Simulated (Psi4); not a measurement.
# Na2Cl2 ((NaCl)2 ring) at 4 levels

Wanted: a comparison of 4 runs (HF/STO-3G, PBE0/3-21G, CAM-B3LYP/pcseg-1, B3LYP/6-31G*) of Na2Cl2 ((NaCl)2 ring). 

The results are computed with Psi4 1.11.

4 further runs of the same task are left out: 2 that didn't finish, 2 set aside as unsound or not needed.

## (1) The molecule

Na2Cl2: 4 atoms, total charge 0, spin state singlet. Geometry: a GFN2-xTB relaxation, a rough one for these elements and not checked as a minimum.

Bond lengths: Na1–Cl2 2.406 Å, Cl2–Na3 2.406 Å, Na1–Cl4 2.401 Å, Na3–Cl4 2.399 Å. Angles: Na1–Cl2–Na3 89.1°, Cl2–Na1–Cl4 90.7°, Cl2–Na3–Cl4 90.8°, Na1–Cl4–Na3 89.4°.

## (2) The energy at HF/STO-3G (run 1)

The input, run.py:

```python
import psi4

psi4.set_memory('1600 MB')
psi4.set_num_threads(1)
psi4.set_output_file('output.dat', False)

molecule = psi4.geometry("""
Na    -2.91724581     0.11147494    -1.28512715
Cl    -1.28053511    -0.87976200     2.83916232
Na     2.91839854    -0.10733644     1.27805957
Cl     1.27940128     0.87562350    -2.83211365
units bohr
symmetry c1
no_reorient
no_com
""")

psi4.set_options({
    'basis': 'STO-3G',
    'reference': 'rhf',
    'puream': True,
    'e_convergence': 1e-09,
    'd_convergence': 1e-08,
    'scf_type': 'pk',
})

e_tot, wfn = psi4.energy("hf", molecule=molecule, return_wfn=True)
psi4.oeprop(wfn, "WIBERG_LOWDIN_INDICES", "MULLIKEN_CHARGES", "LOWDIN_CHARGES")
print(f'hf energy: {e_tot:.10f} Eh')
```

The run is started by

```
$ python run.py
```

output.dat:

```text
[...]
  Running in c1 symmetry.
[...]
  Nuclear repulsion =  228.407911991662218
[...]
  Multiplicity = 1
[...]
  Nalpha       = 28
  Nbeta        = 28
[...]
    Number of basis functions: 36
[...]
   @RHF iter   1: -1229.13232704020697   -2.07199e+00   6.84183e-03 ADIIS/DIIS
[...]
   @RHF iter   8: -1229.17379975201470   -6.82121e-13   2.09683e-09 DIIS
[...]
    Orbital Energies [Eh]
    ---------------------
    Doubly Occupied:
       1A   -103.399187     2A   -103.397661     3A    -40.227987
       4A    -40.227637     5A    -10.111196     6A    -10.109761
       7A     -7.552496     8A     -7.551899     9A     -7.551087
      10A     -7.551040    11A     -7.550475    12A     -7.549645
      13A     -2.780426    14A     -2.780117    15A     -1.436035
      16A     -1.435925    17A     -1.435602    18A     -1.435469
      19A     -1.435286    20A     -1.435106    21A     -0.836751
      22A     -0.824670    23A     -0.288672    24A     -0.279982
      25A     -0.266447    26A     -0.259723    27A     -0.251774
      28A     -0.237816
[...]
  @RHF Final Energy: -1229.17379975201470
   => Energetics <=
    Nuclear Repulsion Energy =            228.4079119916622176
    One-Electron Energy =               -2174.7636793328460953
    Two-Electron Energy =                 717.1819675891690622
    Total Energy =                      -1229.1737997520147019
[...]
 Multipole Moments:
 ------------------------------------------------------------------------------------
     Multipole            Electronic (a.u.)      Nuclear  (a.u.)        Total (a.u.)
 ------------------------------------------------------------------------------------
 L = 1.  Multiply by 2.5417464519 to convert [e a0] to [Debye]
 Dipole X            :          0.0088385           -0.0065951            0.0022434
 Dipole Y            :          0.0324516           -0.0248310            0.0076206
 Dipole Z            :         -0.0563668            0.0420840           -0.0142828
 Magnitude           :                                                    0.0163433
[...]
  Mulliken Charges: (a.u.)
   Center  Symbol    Alpha    Beta     Spin     Total
       1    NA     5.11624  5.11624  0.00000  0.76753
       2    CL     8.88399  8.88399  0.00000 -0.76798
       3    NA     5.11640  5.11640  0.00000  0.76719
       4    CL     8.88337  8.88337  0.00000 -0.76674
   Total alpha = 28.00000, Total beta = 28.00000, Total charge =  0.00000
  Lowdin Charges: (a.u.)
   Center  Symbol    Alpha    Beta     Spin     Total
       1    NA     5.16701  5.16701  0.00000  0.66599
       2    CL     8.83356  8.83356  0.00000 -0.66713
[...]
```

The script printed:

```text
hf energy: -1229.1737997520 Eh
```

It took 2.1 s on 1 thread of Intel Xeon 6975P-C (Granite Rapids), shared host; peak memory 0.18 GiB.

## (3) Energy and forces at PBE0/3-21G (run 2)

The input, input.json:

```json
{
 "schema_name": "qcschema_input",
 "schema_version": 1,
 "molecule": {
  "schema_name": "qcschema_molecule",
  "schema_version": 2,
  "symbols": ["Na", "Cl", "Na", "Cl"],
  "geometry": [-2.91724581, 0.11147494, -1.28512715, -1.28053511, -0.879762, 2.83916232, 2.91839854, -0.10733644, 1.27805957, 1.27940128, 0.8756235, -2.83211365],
  "molecular_charge": 0,
  "molecular_multiplicity": 1,
  "fix_symmetry": "c1"
 },
 "driver": "gradient",
 "model": {
  "method": "pbe0",
  "basis": "3-21G"
 },
 "keywords": {
  "reference": "rks",
  "puream": true,
  "e_convergence": 1e-09,
  "d_convergence": 1e-08,
  "scf_type": "pk",
  "dft_radial_points": 99,
  "dft_spherical_points": 590
 }
}
```

The run is started by

```
$ psi4 --qcschema input.json -n 1 --memory 1600MB
```

stdout:

```text
[...]
  Running in c1 symmetry.
[...]
  Nuclear repulsion =  228.407911991662218
[...]
  Multiplicity = 1
[...]
  Nalpha       = 28
  Nbeta        = 28
[...]
    Number of basis functions: 52
[...]
   @RKS iter   1: -1238.11203562682545   -4.04827e-01   8.93256e-03 DIIS/ADIIS
[...]
   @RKS iter   8: -1238.24684886689420   -6.82121e-13   6.70520e-10 DIIS
[...]
  @RKS Final Energy: -1238.24684886689420
   => Energetics <=
    Nuclear Repulsion Energy =            228.4079119916622176
    One-Electron Energy =               -2179.3357545673916320
    Two-Electron Energy =                 776.8123059914140640
    DFT Exchange-Correlation Energy =     -64.1313122825790742
    Empirical Dispersion Energy =           0.0000000000000000
    VV10 Nonlocal Energy =                  0.0000000000000000
    Total Energy =                      -1238.2468488668941973
[...]
 Multipole Moments:
 ------------------------------------------------------------------------------------
     Multipole            Electronic (a.u.)      Nuclear  (a.u.)        Total (a.u.)
 ------------------------------------------------------------------------------------
 L = 1.  Multiply by 2.5417464519 to convert [e a0] to [Debye]
 Dipole X            :          0.0015914           -0.0002434            0.0013481
 Dipole Y            :          0.0071881           -0.0008809            0.0063072
 Dipole Z            :         -0.0118375            0.0015024           -0.0103351
 Magnitude           :                                                    0.0121825
[...]
  -Total Gradient:
     Atom            X                  Y                   Z
    ------   -----------------  -----------------  -----------------
       1        0.015393251636    -0.000471267863     0.006370787716
       2        0.010942143596     0.007487943940    -0.024182310238
       3       -0.015233832449     0.000727461734    -0.007266880317
       4       -0.011102450794    -0.007743962011     0.025081696175
[...]
```

The result, in JSON:

```text
{
 "driver": "gradient",
 "model": {
  "method": "pbe0",
  "basis": "3-21G"
 },
 "success": true,
 "return_result": [0.015393251635572099, -0.00047126786339547896, 0.006370787715937362, 0.010942143596299492, 0.0074879439401385256, -0.024182310237657975, -0.015233832449109353, 0.0007274617337225176, -0.007266880316757438, -0.011102450793551306, -0.007743962010646213, 0.02508169617475087],
 "properties": {
  "calcinfo_nbasis": 52,
  "calcinfo_nmo": 52,
  "calcinfo_nalpha": 28,
  "calcinfo_nbeta": 28,
  "calcinfo_natom": 4,
  "nuclear_repulsion_energy": 228.40791199166222,
  "return_energy": -1238.2468488668942,
  "return_gradient": [0.015393251635572099, -0.00047126786339547896, 0.006370787715937362, 0.010942143596299492, 0.0074879439401385256, -0.024182310237657975, -0.015233832449109353, 0.0007274617337225176, -0.007266880316757438, -0.011102450793551306, -0.007743962010646213, 0.02508169617475087],
  "scf_one_electron_energy": -2179.3357545673916,
  "scf_two_electron_energy": 776.8123059914141,
  "scf_xc_energy": -64.13131228257907,
  "scf_dipole_moment": [0.001348062252820803, 0.006307194648506376, -0.010335103476367014],
  "scf_total_energy": -1238.2468488668942,
  "scf_total_gradient": [0.015393251635572099, -0.00047126786339547896, 0.006370787715937362, 0.010942143596299492, 0.0074879439401385256, -0.024182310237657975, -0.015233832449109353, 0.0007274617337225176, -0.007266880316757438, -0.011102450793551306, -0.007743962010646213, 0.02508169617475087],
  "scf_iterations": 8
 }
}
```

It took 5.1 s on 1 thread of Intel Xeon 6975P-C (Granite Rapids), shared host; peak memory 0.46 GiB.

Run 3 isn't shown in full; the table further down has it.

## (4) Energy and forces at B3LYP/6-31G(d) (spherical functions) (run 4)

The input, input.inp:

```
memory 1.6 GB

molecule mol {
  0 1
  Na
  Cl 1 2.405932
  Na 2 2.405559 1 89.08054
  Cl 3 2.398641 2 90.81649 1 -0.05147
  units angstrom
  symmetry c1
  no_reorient
  no_com
}

set basis 6-31G*
set puream true
set e_convergence 1e-09
set d_convergence 1e-08
set scf_type pk
set dft_radial_points 99
set dft_spherical_points 590

result, w = gradient("b3lyp", return_wfn=True)
oeprop(w, "MAYER_INDICES", "DIPOLE", "MULLIKEN_CHARGES", title="B3LYP")
print_variables()
```

The run is started by

```
$ psi4 -n 1 input.inp input.out
```

input.out:

```text
[...]
  Running in c1 symmetry.
[...]
  Nuclear repulsion =  228.407898255617511
[...]
  Multiplicity = 1
[...]
  Nalpha       = 28
  Nbeta        = 28
[...]
    Number of basis functions: 72
[...]
   @RKS iter   1: -1245.02395691492416   -3.33301e-01   6.63759e-03 ADIIS/DIIS
[...]
   @RKS iter   8: -1245.18006878974029   -6.63022e-10   6.34951e-09 DIIS
[...]
  @RKS Final Energy: -1245.18006878974029
   => Energetics <=
    Nuclear Repulsion Energy =            228.4078982556175106
    One-Electron Energy =               -2186.8514775233602450
    Two-Electron Energy =                 782.2804771821685108
    DFT Exchange-Correlation Energy =     -69.0169667041661370
    Empirical Dispersion Energy =           0.0000000000000000
    VV10 Nonlocal Energy =                  0.0000000000000000
    Total Energy =                      -1245.1800687897405169
[...]
  -Total Gradient:
     Atom            X                  Y                   Z
    ------   -----------------  -----------------  -----------------
       1       -0.000001652190    -0.009014677483     0.008341836086
       2       -0.000014973976    -0.019618589581    -0.019879708349
       3       -0.000001896416     0.008522121769    -0.009150188375
       4        0.000021405165     0.020110990091     0.020686948247
[...]
 Multipole Moments:
 ------------------------------------------------------------------------------------
     Multipole            Electronic (a.u.)      Nuclear  (a.u.)        Total (a.u.)
 ------------------------------------------------------------------------------------
 L = 1.  Multiply by 2.5417464519 to convert [e a0] to [Debye]
 Dipole X            :          0.0032191           -0.0004333            0.0027858
 Dipole Y            :         -0.0067661            0.0008670           -0.0058991
 Dipole Z            :         -0.0120440            0.0014674           -0.0105766
 Magnitude           :                                                    0.0124268
[...]
  Mulliken Charges: (a.u.)
   Center  Symbol    Alpha    Beta     Spin     Total
       1    NA     5.23039  5.23039  0.00000  0.53921
       2    CL     8.76962  8.76962  0.00000 -0.53925
       3    NA     5.23051  5.23051  0.00000  0.53897
       4    CL     8.76947  8.76947  0.00000 -0.53894
   Total alpha = 28.00000, Total beta = 28.00000, Total charge = -0.00000
  Mayer Bond Indices:
[...]
```

Wall time 10 s (1 thread of Intel Xeon 6975P-C (Granite Rapids), shared host); peak memory 0.62 GiB.

## (5) All runs side by side

```tsv
run	level	task	integration grid	energy (Eh)	dipole moment (D)	HOMO energy (eV)	LUMO energy (eV)	wall time
1	HF/STO-3G	energy	–	-1229.173800	0.04	-6.47	12.53	2.1 s
2	PBE0/3-21G	gradient	99 radial × 590 angular	-1238.246849	0.03	-6.89	-0.97	5.1 s
3	CAM-B3LYP/pcseg-1	gradient	99 radial × 590 angular	-1245.166102	0.03	-8.36	-0.46	7.8 s
4	B3LYP/6-31G* (spherical functions)	gradient	99 radial × 590 angular	-1245.180069	0.03	-6.55	-1.18	10 s
```

## (6) What came out

```
                       quantity           value
            run 4: total energy  -1245.18007 Eh
           run 4: dipole moment          0.03 D
             run 4: HOMO energy        -6.55 eV
             run 4: LUMO energy        -1.18 eV
           run 4: HOMO–LUMO gap         5.37 eV
run 4: largest force on an atom      1.484 eV/Å
```

**Reading.** The HOMO–LUMO gap runs from 5.37 eV (B3LYP/6-31G*) to 19.00 eV (HF/STO-3G). The two ends differ in method and basis. Totals of different functionals can't be ranked against each other. In run 1 the basis is minimal, so the values are rough. All runs together took 25 s, the longest 10 s.
